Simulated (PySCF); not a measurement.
# Solver options tried on BeI⁺

Aim: find out which solver settings change the answer for BeI⁺.

The runs use PySCF 2.14.0; method and basis as typed in the scripts.

1 further run of the same task is left out (it didn't finish).

### Step 1. The system as given

BeI⁺: 2 atoms, charge 1, spin multiplicity 1.

Bond lengths: Be1–I2 2.314 Å.

### Step 2. Base script

The input, input.py:

```python
from pyscf import gto, scf, mp

mol = gto.M(
    atom='Be 0 0 0; I 0 0 2.314',
    basis='x2c-svpall',
    charge=1,
    spin=0,
    verbose=4,
)
mf = scf.RHF(mol)
mf = mf.sfx2c1e()
mf.kernel()
mp.MP2(mf, frozen=18).kernel()
mf.dip_moment()
print('orbital energies (hartree):', mf.mo_energy[..., max(0, mol.nelec[1]-3):mol.nelec[0]+3].round(4))
```

Started as:

```console
OMP_NUM_THREADS=1 python input.py
```

The log of this run is left out.

It gives: E(SCF) = -7126.402322 Eh, 10 cycles, E(MP2) − E(SCF) = -0.12752 Eh.

The bond length is a typed value, not an optimised one. The dipole of an ion depends on the origin.

### Step 3. Smearing width 0.005 hartree

Run 1 changes smearing width: none → 0.005 hartree; step after the SCF: mp2 → none.

input.py: that of step 2 with these lines changed.

```diff
@@ -1,2 +1,2 @@
-from pyscf import gto, scf, mp
+from pyscf import gto, scf
 
@@ -11,4 +11,4 @@
 mf = mf.sfx2c1e()
+mf = scf.addons.smearing_(mf, sigma=0.005, method='fermi')
 mf.kernel()
-mp.MP2(mf, frozen=18).kernel()
 mf.dip_moment()
```

Started as:

```console
OMP_NUM_THREADS=1 python input.py
```

Log:

```text
PySCF version 2.14.0

[INPUT] verbose = 4
[INPUT] num. atoms = 2
[INPUT] num. electrons = 56
[INPUT] charge = 1
[INPUT] spin (= nelec alpha-beta = 2S) = 0
[INPUT] symmetry False subgroup None
[INPUT] Mole.unit = angstrom
[INPUT] Symbol           X                Y                Z      unit          X                Y                Z       unit  Magmom
[INPUT]  1 Be     0.000000000000   0.000000000000   0.000000000000 AA    0.000000000000   0.000000000000   0.000000000000 Bohr   0.0
[INPUT]  2 I      0.000000000000   0.000000000000   2.314000000000 AA    0.000000000000   0.000000000000   4.372826252244 Bohr   0.0

nuclear repulsion = 48.4812310782368
number of shells = 5
number of NR pGTOs = 124
number of NR cGTOs = 45
basis = x2c-svpall
ecp = {}

******** <class 'pyscf.scf.smearing.SmearingsfX2C1eRHF'> ********
method = SmearingsfX2C1eRHF
initial guess = minao
damping factor = 0
level_shift factor = 0
DIIS = <class 'pyscf.scf.diis.CDIIS'>
diis_start_cycle = 1
diis_space = 8
diis_damp = 0
SCF conv_tol = 1e-09
SCF conv_tol_grad = None
SCF max_cycles = 50
direct_scf = True
direct_scf_tol = 1e-13

******** <class 'pyscf.x2c.sfx2c1e.SpinFreeX2CHelper'> ********
approx = 1e
xuncontract = 1
Set gradient conv threshold to 3.16228e-05
Initial guess from minao.
init E= -7126.68582798209
    sigma = 0.005  Optimized mu = -0.259933005036  entropy = 7.6970488909e-08
    Total E(T) = -7126.35821900825  Free energy = -7126.35821900864  E0 = -7126.35821900845
cycle= 1 E= -7126.35821900825  delta_E= 0.328  |g|= 0.245  |ddm|= 1.75
    sigma = 0.005  Optimized mu = -0.450525613149  entropy = 6.505717583e-09
    Total E(T) = -7126.39570620108  Free energy = -7126.39570620111  E0 = -7126.3957062011
cycle= 2 E= -7126.39570620108  delta_E= -0.0375  |g|= 0.139  |ddm|= 0.736
    sigma = 0.005  Optimized mu = -0.436386836333  entropy = 4.64907252343e-11
    Total E(T) = -7126.40127583086  Free energy = -7126.40127583086  E0 = -7126.40127583086
cycle= 3 E= -7126.40127583086  delta_E= -0.00557  |g|= 0.017  |ddm|= 0.225
    sigma = 0.005  Optimized mu = -0.428575774305  entropy = 6.0952655542e-11
    Total E(T) = -7126.4020881735  Free energy = -7126.4020881735  E0 = -7126.4020881735
cycle= 4 E= -7126.4020881735  delta_E= -0.000812  |g|= 0.00604  |ddm|= 0.0722
    sigma = 0.005  Optimized mu = -0.428659662467  entropy = 5.5063693967e-11
    Total E(T) = -7126.40225962846  Free energy = -7126.40225962846  E0 = -7126.40225962846
cycle= 5 E= -7126.40225962846  delta_E= -0.000171  |g|= 0.00278  |ddm|= 0.0367
    sigma = 0.005  Optimized mu = -0.428240221945  entropy = 6.73820908984e-11
    Total E(T) = -7126.4023191162  Free energy = -7126.4023191162  E0 = -7126.4023191162
cycle= 6 E= -7126.4023191162  delta_E= -5.95e-05  |g|= 0.000652  |ddm|= 0.0325
    sigma = 0.005  Optimized mu = -0.428250052006  entropy = 6.87683633481e-11
    Total E(T) = -7126.40232233867  Free energy = -7126.40232233867  E0 = -7126.40232233867
cycle= 7 E= -7126.40232233867  delta_E= -3.22e-06  |g|= 0.000189  |ddm|= 0.00805
    sigma = 0.005  Optimized mu = -0.42824248929  entropy = 6.81509134662e-11
    Total E(T) = -7126.40232244046  Free energy = -7126.40232244046  E0 = -7126.40232244046
cycle= 8 E= -7126.40232244046  delta_E= -1.02e-07  |g|= 3.23e-05  |ddm|= 0.00136
    sigma = 0.005  Optimized mu = -0.428248244904  entropy = 6.82458446724e-11
    Total E(T) = -7126.40232244354  Free energy = -7126.40232244354  E0 = -7126.40232244354
cycle= 9 E= -7126.40232244354  delta_E= -3.08e-09  |g|= 5.47e-06  |ddm|= 0.000232
    sigma = 0.005  Optimized mu = -0.428240639572  entropy = 6.82077290665e-11
    Total E(T) = -7126.40232244357  Free energy = -7126.40232244357  E0 = -7126.40232244357
cycle= 10 E= -7126.40232244357  delta_E= -3e-11  |g|= 3.87e-07  |ddm|= 3.14e-05
    sigma = 0.005  Optimized mu = -0.428240619947  entropy = 6.82068333986e-11
    Total E(T) = -7126.40232244357  Free energy = -7126.40232244357  E0 = -7126.40232244357
Extra cycle  E= -7126.40232244357  delta_E= -4.55e-12  |g|= 1.32e-07  |ddm|= 2.14e-06
converged SCF energy = -7126.40232244357
Dipole moment(X, Y, Z, Debye): -0.00000,  0.00000, -0.35300
orbital energies (hartree): [-0.6621 -0.5726 -0.5726 -0.2873 -0.1756 -0.1756]
```

It took 1.3 s on 1 thread of Arm Neoverse V1, shared host.

Outcome: E(SCF) = -7126.402322 Eh (no change), 10 cycles.

The energy is that at the smeared occupations, without the entropy term.

### Step 4. DIIS space 2

Run 2 changes DIIS space: default → 2.

input.py: that of step 2 with these lines changed.

```diff
@@ -11,2 +11,3 @@
 mf = mf.sfx2c1e()
+mf.diis_space = 2
 mf.kernel()
```

Started as:

```console
OMP_NUM_THREADS=1 python input.py
```

Log (excerpt; [...] marks lines left out):

```text
[lines on the frontier levels of each cycle are left out]
[... 20 set-up lines left out, the same as in an earlier log ...]
******** <class 'pyscf.x2c.sfx2c1e.sfX2C1eRHF'> ********
method = sfX2C1eRHF
[... 5 set-up lines left out, the same as in an earlier log ...]
diis_space = 2
[... 12 set-up lines left out, the same as in an earlier log ...]
init E= -7126.68582798209
cycle= 1 E= -7126.35821900869  delta_E= 0.328  |g|= 0.242  |ddm|= 1.75
cycle= 2 E= -7126.39570620107  delta_E= -0.0375  |g|= 0.113  |ddm|= 0.736
cycle= 3 E= -7126.40127583086  delta_E= -0.00557  |g|= 0.0263  |ddm|= 0.225
cycle= 4 E= -7126.40201150834  delta_E= -0.000736  |g|= 0.0115  |ddm|= 0.0617
cycle= 5 E= -7126.40223348654  delta_E= -0.000222  |g|= 0.00625  |ddm|= 0.0424
cycle= 6 E= -7126.4022958915  delta_E= -6.24e-05  |g|= 0.00339  |ddm|= 0.0215
cycle= 7 E= -7126.40231274098  delta_E= -1.68e-05  |g|= 0.00199  |ddm|= 0.0116
cycle= 8 E= -7126.40231889592  delta_E= -6.15e-06  |g|= 0.00117  |ddm|= 0.00633
cycle= 9 E= -7126.4023213247  delta_E= -2.43e-06  |g|= 0.000677  |ddm|= 0.00462
cycle= 10 E= -7126.40232210904  delta_E= -7.84e-07  |g|= 0.000387  |ddm|= 0.00251
cycle= 11 E= -7126.40232232093  delta_E= -2.12e-07  |g|= 0.000226  |ddm|= 0.00135
cycle= 12 E= -7126.40232239773  delta_E= -7.68e-08  |g|= 0.000135  |ddm|= 0.000709
cycle= 13 E= -7126.40232242855  delta_E= -3.08e-08  |g|= 7.82e-05  |ddm|= 0.00052
cycle= 14 E= -7126.40232243911  delta_E= -1.06e-08  |g|= 4.49e-05  |ddm|= 0.000294
cycle= 15 E= -7126.40232244198  delta_E= -2.87e-09  |g|= 2.6e-05  |ddm|= 0.00016
cycle= 16 E= -7126.40232244297  delta_E= -9.9e-10  |g|= 1.55e-05  |ddm|= 8.05e-05
Extra cycle  E= -7126.40232244335  delta_E= -3.78e-10  |g|= 9.22e-06  |ddm|= 5.41e-05
converged SCF energy = -7126.40232244335

******** <class 'pyscf.mp.mp2.RMP2'> ********
nocc = 10, nmo = 27
frozen orbitals 18
E(RMP2) = -7126.52984265011  E_corr = -0.127520206762655
E(SCS-RMP2) = -7126.52273257424  E_corr = -0.120410130889759
E_corr(same-spin) = -0.037631673721647
E_corr(oppo-spin) = -0.089888533041008
Dipole moment(X, Y, Z, Debye): -0.00000,  0.00000, -0.35295
orbital energies (hartree): [-0.6621 -0.5726 -0.5726 -0.2873 -0.1756 -0.1756]
```

Run time: 1.4 s. Hardware: 1 thread of Arm Neoverse V1, shared host.

This run: E(SCF) = -7126.402322 Eh (no change), 16 cycles, E(MP2) − E(SCF) = -0.12752 Eh.

### Step 5. DIIS space 4

Run 3 changes DIIS space: default → 4.

input.py: that of step 2 with these lines changed.

```diff
@@ -11,2 +11,3 @@
 mf = mf.sfx2c1e()
+mf.diis_space = 4
 mf.kernel()
```

Started as:

```console
OMP_NUM_THREADS=1 python input.py
```

Log (excerpt; [...] marks lines left out):

```text
[lines on the frontier levels of each cycle are left out]
[... 27 set-up lines left out, the same as in an earlier log ...]
diis_space = 4
[... 12 set-up lines left out, the same as in an earlier log ...]
init E= -7126.68582798209
cycle= 1 E= -7126.35821900869  delta_E= 0.328  |g|= 0.242  |ddm|= 1.75
cycle= 2 E= -7126.39570620107  delta_E= -0.0375  |g|= 0.113  |ddm|= 0.736
cycle= 3 E= -7126.40127583086  delta_E= -0.00557  |g|= 0.0263  |ddm|= 0.225
cycle= 4 E= -7126.40208817349  delta_E= -0.000812  |g|= 0.01  |ddm|= 0.0722
cycle= 5 E= -7126.40225962847  delta_E= -0.000171  |g|= 0.00477  |ddm|= 0.0367
cycle= 6 E= -7126.40231537133  delta_E= -5.57e-05  |g|= 0.00175  |ddm|= 0.0277
cycle= 7 E= -7126.40232218583  delta_E= -6.81e-06  |g|= 0.000467  |ddm|= 0.012
cycle= 8 E= -7126.40232240177  delta_E= -2.16e-07  |g|= 0.000185  |ddm|= 0.00168
cycle= 9 E= -7126.40232244041  delta_E= -3.86e-08  |g|= 6.2e-05  |ddm|= 0.000693
cycle= 10 E= -7126.40232244342  delta_E= -3.01e-09  |g|= 1.08e-05  |ddm|= 0.000257
cycle= 11 E= -7126.40232244351  delta_E= -9.19e-11  |g|= 4.93e-06  |ddm|= 2.37e-05
Extra cycle  E= -7126.40232244355  delta_E= -4e-11  |g|= 2.59e-06  |ddm|= 1.56e-05
converged SCF energy = -7126.40232244355

******** <class 'pyscf.mp.mp2.RMP2'> ********
nocc = 10, nmo = 27
frozen orbitals 18
E(RMP2) = -7126.52984345787  E_corr = -0.127521014312303
E(SCS-RMP2) = -7126.52273321007  E_corr = -0.12041076651949
E_corr(same-spin) = -0.0376320584483919
E_corr(oppo-spin) = -0.089888955863911
Dipole moment(X, Y, Z, Debye): -0.00000,  0.00000, -0.35304
orbital energies (hartree): [-0.6621 -0.5726 -0.5726 -0.2873 -0.1756 -0.1756]
```

Wall time 1.4 s (1 thread of Arm Neoverse V1, shared host).

This run: E(SCF) = -7126.402322 Eh (no change), 11 cycles, E(MP2) − E(SCF) = -0.12752 Eh.

### Step 6. Point-group symmetry on

Run 4 changes point-group symmetry: off → on.

input.py: that of step 2 with these lines changed.

```diff
@@ -7,2 +7,3 @@
     spin=0,
+    symmetry=True,
     verbose=4,
```

Started as:

```console
OMP_NUM_THREADS=1 python input.py
```

Log (excerpt; [...] marks lines left out):

```text
[lines on the frontier levels of each cycle are left out]
[... 7 set-up lines left out, the same as in an earlier log ...]
[INPUT] symmetry True subgroup None
[... 6 set-up lines left out, the same as in an earlier log ...]
point group symmetry = Coov
symmetry origin: [0.         0.         4.06596125]
symmetry axis x: [1. 0. 0.]
symmetry axis y: [0. 1. 0.]
symmetry axis z: [0. 0. 1.]
num. orbitals of irrep A1 = 19
num. orbitals of irrep E1x = 10
num. orbitals of irrep E1y = 10
num. orbitals of irrep E2x = 3
num. orbitals of irrep E2y = 3
[... 6 set-up lines left out, the same as in an earlier log ...]
******** <class 'pyscf.x2c.sfx2c1e.sfX2C1eSymAdaptedRHF'> ********
method = sfX2C1eSymAdaptedRHF
[... 16 set-up lines left out, the same as in an earlier log ...]
Freeze 0 electrons in irreps []
    56 free electrons in irreps A1 E1x E1y E2x E2y
[... 2 set-up lines left out, the same as in an earlier log ...]
init E= -7126.68582798209
cycle= 1 E= -7126.35821900868  delta_E= 0.328  |g|= 0.242  |ddm|= 1.75
cycle= 2 E= -7126.39570620106  delta_E= -0.0375  |g|= 0.113  |ddm|= 0.736
cycle= 3 E= -7126.40127583086  delta_E= -0.00557  |g|= 0.0263  |ddm|= 0.225
cycle= 4 E= -7126.40208817348  delta_E= -0.000812  |g|= 0.01  |ddm|= 0.0722
cycle= 5 E= -7126.40225962846  delta_E= -0.000171  |g|= 0.00477  |ddm|= 0.0367
cycle= 6 E= -7126.40231911619  delta_E= -5.95e-05  |g|= 0.00122  |ddm|= 0.0325
cycle= 7 E= -7126.40232233866  delta_E= -3.22e-06  |g|= 0.000284  |ddm|= 0.00805
cycle= 8 E= -7126.40232244045  delta_E= -1.02e-07  |g|= 4.87e-05  |ddm|= 0.00136
cycle= 9 E= -7126.40232244353  delta_E= -3.08e-09  |g|= 6.63e-06  |ddm|= 0.000232
cycle= 10 E= -7126.40232244357  delta_E= -3.37e-11  |g|= 6.3e-07  |ddm|= 3.14e-05
Extra cycle  E= -7126.40232244356  delta_E= 1.82e-12  |g|= 1.86e-07  |ddm|= 2.14e-06
converged SCF energy = -7126.40232244356

******** <class 'pyscf.mp.mp2.RMP2'> ********
nocc = 10, nmo = 27
frozen orbitals 18
E(RMP2) = -7126.52984337228  E_corr = -0.127520928713918
E(SCS-RMP2) = -7126.52273315829  E_corr = -0.120410714728356
E_corr(same-spin) = -0.0376319996865531
E_corr(oppo-spin) = -0.0898889290273652
Dipole moment(X, Y, Z, Debye): -0.00000,  0.00000, -0.35300
orbital energies (hartree): [-0.6621 -0.5726 -0.5726 -0.2873 -0.1756 -0.1756]
```

Run time: 1.4 s. Hardware: 1 thread of Arm Neoverse V1, shared host.

This run: E(SCF) = -7126.402322 Eh (no change), 10 cycles, E(MP2) − E(SCF) = -0.12752 Eh.

### Step 7. Side by side

| run | E(SCF) (hartree) | from base (eV) | cycles | gap (eV) | after the SCF |
| --- | --- | --- | --- | --- | --- |
| base | -7126.402322 | 0 | 10 | 7.76 | MP2 correlation -3.470 eV, core frozen |
| smearing width 0.005 hartree | -7126.402322 | 0.0000 | 10 | n/a | n/a |
| DIIS space 2 | -7126.402322 | 0.0000 | 16 | 7.76 | MP2 correlation -3.470 eV, core frozen |
| DIIS space 4 | -7126.402322 | 0.0000 | 11 | 7.76 | MP2 correlation -3.470 eV, core frozen |
| point-group symmetry on | -7126.402322 | 0.0000 | 10 | 7.76 | MP2 correlation -3.470 eV, core frozen |

Wall time on 1 thread of Arm Neoverse V1, shared host, start-up included: base 1.4 s; smearing width 0.005 hartree 1.3 s; DIIS space 2 1.4 s; DIIS space 4 1.4 s; point-group symmetry on 1.4 s.

Distance from each run's final energy (log10 hartree) by cycle:

| run | cycle 1 | cycle 2 | cycle 3 | cycle 5 | cycle 8 | cycle 12 |
| --- | --- | --- | --- | --- | --- | --- |
| base | -1.4 | -2.2 | -3.0 | -4.2 | -8.5 | done |
| smearing width 0.005 hartree | -1.4 | -2.2 | -3.0 | -4.2 | -8.5 | done |
| DIIS space 2 | -1.4 | -2.2 | -3.0 | -4.1 | -5.5 | -7.3 |
| DIIS space 4 | -1.4 | -2.2 | -3.0 | -4.2 | -7.4 | done |
| point-group symmetry on | -1.4 | -2.2 | -3.0 | -4.2 | -8.5 | done |

**Reading.** No change of the SCF energy comes from smearing width 0.005 hartree or DIIS space 2 or DIIS space 4 or point-group symmetry on. The base needs 10 cycles and the run with DIIS space 2 needs 16.
